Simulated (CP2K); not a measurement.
**GFN0-xTB run of CH5BFNO (SMILES OCNBF)**

What is the energy change on altering one bond length of CH5BFNO at GFN0-xTB? Input form: an ASE script.

Program for the calculation: CP2K 2026.2.

3 further runs of the same task are left out: 1 that didn't finish, 2 set aside as unsound or not needed.

## Step 1: Starting point

CH5BFNO: 10 atoms, total charge 0, spin state singlet. As SMILES, `OCNBF`. The coordinates come from a GFN2-xTB relaxation. This is one conformer, not always the lowest.

Bond lengths: O1–C2 1.410 Å, C2–N3 1.429 Å, N3–B4 1.384 Å, B4–F5 1.333 Å, O1–H6 0.962 Å, C2–H7 1.106 Å, C2–H8 1.098 Å, N3–H9 1.011 Å, B4–H10 1.170 Å. Some angles: O1–C2–N3 108.6°, C2–N3–B4 128.1°, N3–B4–F5 117.5°, O1–C2–H7 109.6°, O1–C2–H8 111.2°, N3–C2–H7 110.1°, N3–C2–H8 108.4°, C2–O1–H6 109.7°, C2–N3–H9 112.4°, B4–N3–H9 119.3°.

## Step 2: Energy and gradient at GFN0-xTB

The input, molecule.xyz:

```xyz
10

O     -1.367520     0.818660     0.970220
C     -0.075520     0.265800     0.855170
N      0.297110     0.263380    -0.524480
B      0.557860    -0.827080    -1.336500
F      0.853790    -0.587260    -2.613400
H     -1.689040     0.707840     1.870590
H      0.640630     0.872320     1.440760
H     -0.051970    -0.768780     1.223080
H      0.265960     1.187360    -0.932620
H      0.568700    -1.932250    -0.952820
```

The input, run.py:

```python
import numpy as np
from ase.io import read
from ase.calculators.cp2k import CP2K

atoms = read("molecule.xyz")
atoms.set_cell([14.5, 15.1, 16.5])
atoms.center()
template = """
&FORCE_EVAL
   METHOD QUICKSTEP
   &DFT
      CHARGE 0
      MULTIPLICITY 1
      # Quickstep
      &QS
         METHOD XTB
         EPS_DEFAULT 1.0E-10
         &XTB
            GFN_TYPE 0
            CHECK_ATOMIC_CHARGES F
         &END XTB
      &END QS
      # isolated system
      &POISSON
         PERIODIC NONE
         POISSON_SOLVER ANALYTIC
      &END POISSON
      &SCF
         SCF_GUESS ATOMIC
         EPS_SCF 1.0E-07
         MAX_SCF 150
         ADDED_MOS 8
         &DIAGONALIZATION
            ALGORITHM STANDARD
         &END DIAGONALIZATION
         &MIXING
            METHOD DIRECT_P_MIXING
            ALPHA 0.4
         &END MIXING
      &END SCF
      # extra output
      &PRINT
         &MOMENTS
            PERIODIC F
            REFERENCE COM
            MAX_MOMENT 1
         &END MOMENTS
         &MO ON
            ENERGIES T
            OCCUPATION_NUMBERS T
            NDIGITS 6
            &EACH
               QS_SCF 0
            &END EACH
            ADD_LAST NUMERIC
         &END MO
         &HIRSHFELD OFF
         &END HIRSHFELD
      &END PRINT
   &END DFT
   &SUBSYS
   &END SUBSYS
&END FORCE_EVAL
"""
cp2k = CP2K(command="cp2k.psmp -s", label="molecule", inp=template, basis_set=None, basis_set_file=None, potential_file=None, pseudo_potential=None, xc=None, cutoff=None, max_scf=None, charge=None, uks=False,
            force_eval_method=None, print_level="LOW", poisson_solver=None, stress_tensor=False)
atoms.calc = cp2k
print("E / eV:", round(atoms.get_potential_energy(), 6))
forces = atoms.get_forces()
print(np.array2string(forces, precision=5, suppress_small=True))
print("largest force / (eV/A): %.4f" % np.linalg.norm(forces, axis=1).max())
```

On the command line:

```
$ OMP_NUM_THREADS=1 python run.py
```

The program printed:

```text
E / eV: -445.752796
[[-0.16111  0.01167 -0.08207]
 [ 0.12115 -0.14573  0.27007]
 [-0.05802  0.57363  0.03113]
 [-0.24084 -0.26845  0.82303]
 [ 0.22069  0.20213 -1.02239]
 [ 0.08759  0.00416 -0.09769]
 [-0.07545 -0.17832 -0.13016]
 [ 0.08984  0.11085 -0.01919]
 [ 0.02893 -0.18414  0.08623]
 [-0.01277 -0.1258   0.14103]]
largest force / (eV/A): 1.0653
```

molecule.out, cut to the lines that bear on the results:

```text
CP2K| version string:                                       CP2K version 2026.2
[...]
 GLOBAL| Method name                                                        CP2K
[...]
 GLOBAL| Run type                                                   ENERGY_FORCE
[...]
 *** WARNING in qs_kind_types.F:2330 :: Information provided in the input ***
 *** file regarding BASIS for KIND <O> will be ignored!                   ***
 *** WARNING in qs_kind_types.F:2330 :: Information provided in the input ***
 *** file regarding BASIS for KIND <C> will be ignored!                   ***
 *** WARNING in qs_kind_types.F:2330 :: Information provided in the input ***
 *** file regarding BASIS for KIND <N> will be ignored!                   ***
 *** WARNING in qs_kind_types.F:2330 :: Information provided in the input ***
 *** file regarding BASIS for KIND <B> will be ignored!                   ***
 *** WARNING in qs_kind_types.F:2330 :: Information provided in the input ***
 *** file regarding BASIS for KIND <F> will be ignored!                   ***
 *** WARNING in qs_kind_types.F:2330 :: Information provided in the input ***
 *** file regarding BASIS for KIND <H> will be ignored!                   ***
[...]
                             - Atoms:                                         10
[...]
                             - Spherical basis functions:                     30
[...]
 Number of electrons:                                                         30
[...]
 TB_DIPOLE| Moment [Debye]         -0.11213034       0.25343615       2.20755644
 TB_DIPOLE| Derivative [a.u.]       0.00000000       0.00000000       0.00000000
[...]
 ENERGY| Total FORCE_EVAL ( QS ) energy [hartree]            -16.381114561794792
[...]
```

It took 1.5 s on 1 thread of Intel Xeon 6975P-C (Granite Rapids), shared host; peak memory 0.19 GiB.

## Step 3: The distorted shape, same level

The input, molecule.xyz:

```xyz
10

O     -1.426705     0.770696     1.225598
C     -0.134705     0.217836     1.110548
N      0.237925     0.215416    -0.269102
B      0.498675    -0.875044    -1.081122
F      0.853790    -0.587260    -2.613400
H     -1.748225     0.659876     2.125968
H      0.581445     0.824356     1.696138
H     -0.111155    -0.816744     1.478458
H      0.206775     1.139396    -0.677242
H      0.509515    -1.980214    -0.697442
```

The input, run.py:

```python
import numpy as np
from ase.io import read
from ase.calculators.cp2k import CP2K

atoms = read("molecule.xyz")
atoms.set_cell([14.6, 15.1, 16.7])
atoms.center()
inp = """
&FORCE_EVAL
 METHOD Quickstep
 &DFT
  CHARGE 0
  MULTIPLICITY 1
  &QS
   METHOD XTB
   EPS_DEFAULT 1.0E-10
   &XTB
    GFN_TYPE 0
    CHECK_ATOMIC_CHARGES F
   &END XTB
  &END QS
  &POISSON
   PERIODIC NONE
   POISSON_SOLVER ANALYTIC
  &END POISSON
  &SCF
   SCF_GUESS ATOMIC
   EPS_SCF 1.0E-07
   MAX_SCF 150
   ADDED_MOS 8
   &DIAGONALIZATION
    ALGORITHM STANDARD
   &END DIAGONALIZATION
   &MIXING
    METHOD DIRECT_P_MIXING
    ALPHA 0.4
   &END MIXING
  &END SCF
  &PRINT
   &MOMENTS
    PERIODIC F
    REFERENCE COM
    MAX_MOMENT 1
   &END MOMENTS
   &MO ON
    ENERGIES T
    OCCUPATION_NUMBERS T
    NDIGITS 6
    &EACH
     QS_SCF 0
    &END EACH
    ADD_LAST NUMERIC
   &END MO
   &HIRSHFELD OFF
   &END HIRSHFELD
  &END PRINT
 &END DFT
 &SUBSYS
 &END SUBSYS
&END FORCE_EVAL
"""
calculator = CP2K(command="cp2k.psmp -s", label="job", inp=inp, basis_set=None, basis_set_file=None, potential_file=None, pseudo_potential=None, xc=None, cutoff=None, max_scf=None, charge=None, uks=False,
            force_eval_method=None, print_level="LOW", poisson_solver=None, stress_tensor=False)
atoms.calc = calculator
print("E / eV:", round(atoms.get_potential_energy(), 6))
forces = atoms.get_forces()
print(np.array2string(forces, precision=5, suppress_small=True))
print("largest force / (eV/A): %.4f" % np.linalg.norm(forces, axis=1).max())
```

On the command line:

```
$ OMP_NUM_THREADS=1 python run.py
```

The program printed:

```text
E / eV: -444.848213
[[-0.12586  0.0062  -0.10805]
 [ 0.09669 -0.21714  0.27982]
 [ 0.16363  0.1905  -0.84665]
 [ 0.64923  0.89109 -3.10534]
 [-1.01281 -0.77179  4.33406]
 [ 0.09634 -0.00242 -0.10355]
 [-0.07264 -0.18761 -0.1658 ]
 [ 0.08875  0.10739 -0.01451]
 [ 0.02821 -0.15883  0.09727]
 [ 0.08845  0.14261 -0.36726]]
largest force / (eV/A): 4.5172
```

job.out, cut to the lines that bear on the results:

```text
CP2K| version string:                                       CP2K version 2026.2
[...]
 GLOBAL| Method name                                                        CP2K
[...]
 GLOBAL| Run type                                                   ENERGY_FORCE
[...]
 *** WARNING in qs_kind_types.F:2330 :: Information provided in the input ***
 *** file regarding BASIS for KIND <O> will be ignored!                   ***
 *** WARNING in qs_kind_types.F:2330 :: Information provided in the input ***
 *** file regarding BASIS for KIND <C> will be ignored!                   ***
 *** WARNING in qs_kind_types.F:2330 :: Information provided in the input ***
 *** file regarding BASIS for KIND <N> will be ignored!                   ***
 *** WARNING in qs_kind_types.F:2330 :: Information provided in the input ***
 *** file regarding BASIS for KIND <B> will be ignored!                   ***
 *** WARNING in qs_kind_types.F:2330 :: Information provided in the input ***
 *** file regarding BASIS for KIND <F> will be ignored!                   ***
 *** WARNING in qs_kind_types.F:2330 :: Information provided in the input ***
 *** file regarding BASIS for KIND <H> will be ignored!                   ***
[...]
                             - Atoms:                                         10
[...]
                             - Spherical basis functions:                     30
[...]
 Number of electrons:                                                         30
[...]
 TB_DIPOLE| Moment [Debye]         -0.68558209       0.05408975       4.58599551
 TB_DIPOLE| Derivative [a.u.]       0.00000000       0.00000000       0.00000000
[...]
 ENERGY| Total FORCE_EVAL ( QS ) energy [hartree]            -16.347871738460302
[...]
```

Wall time 1.5 s (1 thread of Intel Xeon 6975P-C (Granite Rapids), shared host); peak memory 0.19 GiB.

## Step 4: What came out

At GFN0-xTB:

```
                                                         quantity         value
                                        first shape: total energy  -16.38111 Eh
           first shape: dipole moment (from atomic charges alone)        2.22 D
                                         first shape: HOMO energy     -11.24 eV
                                         first shape: LUMO energy      -5.59 eV
                                       first shape: HOMO–LUMO gap       5.65 eV
                                   first shape: dispersion energy  -5.37 kJ/mol
                                    distorted shape: total energy  -16.34787 Eh
       distorted shape: dipole moment (from atomic charges alone)        4.64 D
                                     distorted shape: HOMO energy     -11.25 eV
                                     distorted shape: LUMO energy      -6.00 eV
                                   distorted shape: HOMO–LUMO gap       5.25 eV
                               distorted shape: dispersion energy  -5.30 kJ/mol
energy change with the B4–F5 bond stretched from 1.333 to 1.599 Å      0.905 eV
```

What this shows: With the B4–F5 bond stretched from 1.333 to 1.599 Å the energy rises by 0.90 eV (20.9 kcal/mol). The first shape isn't relaxed at this level, so the change isn't measured from a minimum. The dipole (first shape) comes from point charges on the atoms alone, without atomic dipoles, so it is partial. The dipole (distorted shape) comes from point charges on the atoms alone, without atomic dipoles, so it is partial.
